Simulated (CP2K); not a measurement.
# PM6 run of CH5Ga (GaH2Me)

What is the energy difference between two shapes of CH5Ga (GaH2Me) at PM6? 

Program for the calculation: CP2K 2026.2.

1 further run of the same task is left out (it didn't finish).

**1. Starting point**

CH5Ga: 7 atoms, total charge 0, spin state singlet. SMILES: `[H][Ga]([H])[CH3]`. The shape comes from GFN2-xTB, which is rough for such elements, and wasn't checked as a minimum.

Bond lengths: Ga1–C4 2.019 Å, Ga1–H2 1.580 Å, Ga1–H3 1.580 Å, C4–H5 1.094 Å, C4–H6 1.095 Å, C4–H7 1.095 Å. Angles: Ga1–C4–H5 111.2°, Ga1–C4–H6 111.0°, Ga1–C4–H7 111.1°, H2–Ga1–C4 123.7°, H3–Ga1–C4 124.2°, H5–C4–H6 107.6°, H5–C4–H7 107.4°, H6–C4–H7 108.4°, H2–Ga1–H3 112.1°.

**2. Energy and forces at PM6**

gas.inp

```
&GLOBAL
   PROJECT_NAME gas
   RUN_TYPE ENERGY_FORCE
   PRINT_LEVEL MEDIUM
&END GLOBAL

&FORCE_EVAL
   METHOD QUICKSTEP
   &DFT
      CHARGE 0
      MULTIPLICITY 1
      &QS
         METHOD PM6
         EPS_DEFAULT 1.0E-10
         &SE
            &COULOMB
               CUTOFF [angstrom] 50
               RC_RANGE [angstrom] 0
            &END COULOMB
            &EXCHANGE
               CUTOFF [angstrom] 50
               RC_RANGE [angstrom] 0
            &END EXCHANGE
         &END SE
      &END QS
      # no periodic images
      &POISSON
         PERIODIC NONE
         POISSON_SOLVER ANALYTIC
      &END POISSON
      # self-consistent field
      &SCF
         SCF_GUESS ATOMIC
         EPS_SCF 1.0E-06
         MAX_SCF 30
         &OT ON
            MINIMIZER DIIS
            PRECONDITIONER FULL_SINGLE_INVERSE
         &END OT
         &OUTER_SCF
            EPS_SCF 1.0E-06
            MAX_SCF 8
         &END OUTER_SCF
      &END SCF
      &PRINT
         &MOMENTS
            PERIODIC F
            REFERENCE COM
            MAX_MOMENT 1
         &END MOMENTS
         &MO_CUBES
            NLUMO 3
            NHOMO -1
            WRITE_CUBE F
         &END MO_CUBES
         &HIRSHFELD OFF
         &END HIRSHFELD
      &END PRINT
   &END DFT
   # atoms, cell and kinds
   &SUBSYS
      &CELL
         ABC [angstrom] 19.6 19.9 17.6
         PERIODIC NONE
      &END CELL
      &COORD
         Ga     0.530950     0.929410     0.001880
         H      2.107200     1.037040     0.032620
         H     -0.161530     2.348530    -0.037430
         C     -0.472660    -0.822080     0.002660
         H     -0.574060    -1.221230    -1.011230
         H     -1.480470    -0.696670     0.410990
         H      0.050570    -1.574990     0.600500
      &END COORD
      &TOPOLOGY
         &CENTER_COORDINATES
         &END CENTER_COORDINATES
      &END TOPOLOGY
   &END SUBSYS
   &PRINT
      &FORCES ON
      &END FORCES
   &END PRINT
&END FORCE_EVAL
```

Started as:

```
$ OMP_NUM_THREADS=1 cp2k.psmp gas.inp > gas.out
```

The program printed:

```text
CP2K| version string:                                       CP2K version 2026.2
[...]
 GLOBAL| Method name                                                        CP2K
[...]
 GLOBAL| Run type                                                   ENERGY_FORCE
[...]
                             - Atoms:                                          7
[...]
                             - Spherical basis functions:                     13
[...]
 Number of electrons:                                                         12
[...]
     1 OT DIIS     0.80E-01    0.0     0.38972226        -6.3668006643 -6.37E+00
[...]
    11 OT DIIS     0.80E-01    0.0     0.00000080        -9.1718255431 -9.91E-11
  *** SCF run converged in    11 steps ***
  Core-core repulsion energy [eV]:                            385.03588508434530
  Core Hamiltonian energy [eV]:                              -379.73354672249184
  Two-electron integral energy [eV]:                         -509.76080776322647
  Electronic energy [eV]:                                    -634.61395060410518
  Total energy [eV]:                                         -249.57806551975978
  Atomic reference energy [eV]:                               250.16627327926031
  Heat of formation [kcal/mol]:                                13.56439424776072
[...]
 SE_DIPOLE| Moment [Debye]          0.04907743       0.10738229       0.03943927
 SE_DIPOLE| Derivative [a.u.]       0.00000000       0.00000000       0.00000000
 *** WARNING in qs_scf_post_se.F:140 :: Printing of MO cube files not ***
 *** implemented for Semi-Empirical method.                           ***
 ENERGY| Total FORCE_EVAL ( QS ) energy [hartree]             -9.171825543146246
 FORCES| Atomic forces [hartree/bohr]
 FORCES|   Atom     x               y               z               |f|
 FORCES|      1  1.22555973E-02  1.97668242E-02 -1.49707340E-03   2.33059699E-02
 FORCES|      2 -2.99839454E-02 -9.69926464E-03 -3.64401913E-04   3.15157977E-02
 FORCES|      3  6.35516654E-03 -3.08034889E-02  7.59492825E-04   3.14614033E-02
 FORCES|      4  1.04788633E-02  2.00329282E-02  2.58709345E-03   2.27556112E-02
 FORCES|      5  9.26712329E-04  1.03979576E-03 -2.41132799E-03   2.78468555E-03
 FORCES|      6 -9.07728720E-04  1.44349160E-04  3.09408304E-04   9.69815244E-04
 FORCES|      7  8.75334647E-04 -4.81143871E-04  6.16808716E-04   1.17395194E-03
 FORCES| Sum    -6.24500451E-17  1.04083409E-16 -5.20417043E-17
 FORCES| Total atomic force                                       1.32067040E-16
[...]
```

Wall time 0.52 s (1 thread of Arm Neoverse V1, shared host).

**3. The distorted shape at the same level**

calc.inp

```
&GLOBAL
   PROJECT_NAME calc
   RUN_TYPE ENERGY_FORCE
   PRINT_LEVEL MEDIUM
&END GLOBAL

&FORCE_EVAL
   METHOD Quickstep
   &DFT
      CHARGE 0
      MULTIPLICITY 1
      # Quickstep
      &QS
         METHOD PM6
         EPS_DEFAULT 1.0E-10
         &SE
            &COULOMB
               CUTOFF [angstrom] 50
               RC_RANGE [angstrom] 0
            &END COULOMB
            &EXCHANGE
               CUTOFF [angstrom] 50
               RC_RANGE [angstrom] 0
            &END EXCHANGE
         &END SE
      &END QS
      &POISSON
         PERIODIC NONE
         POISSON_SOLVER ANALYTIC
      &END POISSON
      &SCF
         SCF_GUESS ATOMIC
         EPS_SCF 1.0E-06
         MAX_SCF 30
         &OT ON
            MINIMIZER DIIS
            PRECONDITIONER FULL_SINGLE_INVERSE
         &END OT
         &OUTER_SCF
            EPS_SCF 1.0E-06
            MAX_SCF 8
         &END OUTER_SCF
      &END SCF
      &PRINT
         &MOMENTS
            PERIODIC F
            REFERENCE COM
            MAX_MOMENT 1
         &END MOMENTS
         &MO_CUBES
            NLUMO 3
            NHOMO -1
            WRITE_CUBE F
         &END MO_CUBES
         &HIRSHFELD OFF
         &END HIRSHFELD
      &END PRINT
   &END DFT
   &SUBSYS
      # vacuum box
      &CELL
         ABC [angstrom] 19.6 19.9 17.6
         PERIODIC NONE
      &END CELL
      &COORD
         Ga     0.557661     0.928941    -0.023874
         H      2.093184     1.061604     0.044214
         H     -0.150502     2.316139    -0.061944
         C     -0.487729    -0.823479    -0.031655
         H     -0.579355    -1.264142    -0.986416
         H     -1.474241    -0.665524     0.367090
         H      0.029895    -1.566411     0.618035
      &END COORD
      &TOPOLOGY
         &CENTER_COORDINATES
         &END CENTER_COORDINATES
      &END TOPOLOGY
   &END SUBSYS
   # extra output
   &PRINT
      &FORCES ON
      &END FORCES
   &END PRINT
&END FORCE_EVAL
```

Started as:

```
$ OMP_NUM_THREADS=1 cp2k.psmp -i calc.inp > calc.out 2>&1
```

The program printed:

```text
CP2K| version string:                                       CP2K version 2026.2
[...]
 GLOBAL| Method name                                                        CP2K
[...]
 GLOBAL| Run type                                                   ENERGY_FORCE
[...]
                             - Atoms:                                          7
[...]
                             - Spherical basis functions:                     13
[...]
 Number of electrons:                                                         12
[...]
     1 OT DIIS     0.80E-01    0.0     0.39525859        -6.3499141268 -6.35E+00
[...]
     9 OT DIIS     0.80E-01    0.0     0.00000072        -9.1721394051 -5.15E-11
  *** SCF run converged in     9 steps ***
  Core-core repulsion energy [eV]:                            386.74779183979132
  Core Hamiltonian energy [eV]:                              -380.29478714662969
  Two-electron integral energy [eV]:                         -512.07922166081983
  Electronic energy [eV]:                                    -636.33439797703954
  Total energy [eV]:                                         -249.58660613724825
  Atomic reference energy [eV]:                               250.16627327926031
  Heat of formation [kcal/mol]:                                13.36744291404918
[...]
 SE_DIPOLE| Moment [Debye]         -0.00603666       0.08616017      -0.07831036
 SE_DIPOLE| Derivative [a.u.]       0.00000000       0.00000000       0.00000000
 *** WARNING in qs_scf_post_se.F:140 :: Printing of MO cube files not ***
 *** implemented for Semi-Empirical method.                           ***
 ENERGY| Total FORCE_EVAL ( QS ) energy [hartree]             -9.172139405075617
 FORCES| Atomic forces [hartree/bohr]
 FORCES|   Atom     x               y               z               |f|
 FORCES|      1 -1.02915700E-03  9.83676878E-03 -1.81971155E-03   1.00564673E-02
 FORCES|      2 -1.80347930E-02 -1.06486125E-02 -8.07032230E-04   2.09594372E-02
 FORCES|      3  3.60823639E-03 -2.41215308E-02  2.93442563E-04   2.43916733E-02
 FORCES|      4  2.77007372E-02  2.30024567E-02  2.24248237E-02   4.24183518E-02
 FORCES|      5  3.15862798E-04 -4.66820916E-03 -1.97963440E-02   2.03417595E-02
 FORCES|      6 -9.79863609E-03  1.73912657E-03  3.49998880E-03   1.05493010E-02
 FORCES|      7 -2.76225024E-03  4.86000035E-03 -3.79516732E-03   6.75669481E-03
 FORCES| Sum    -2.08166817E-17 -3.33066907E-16  7.97972799E-17
 FORCES| Total atomic force                                       3.43124620E-16
[...]
```

Wall time 0.52 s (1 thread of Arm Neoverse V1, shared host).

**4. Results**

Level: PM6.

| quantity | value |
| --- | --- |
| first shape: total energy | -9.17183 Eh |
| first shape: dipole moment | 0.12 D |
| first shape: heat of formation at this unrelaxed shape | 13.6 kcal/mol |
| first shape: largest force on an atom | 1.621 eV/Å |
| distorted shape: total energy | -9.17214 Eh |
| distorted shape: dipole moment | 0.12 D |
| distorted shape: heat of formation at this unrelaxed shape | 13.4 kcal/mol |
| distorted shape: largest force on an atom | 2.181 eV/Å |
| energy change with the atoms displaced | -0.009 eV |

In words: With the atoms displaced the energy falls by 0.01 eV (0.2 kcal/mol). The first shape isn't relaxed at this level, so the change isn't measured from a minimum. The largest force (first shape) is 1.62 eV/Å: the shape isn't a stationary point for this species at this level.
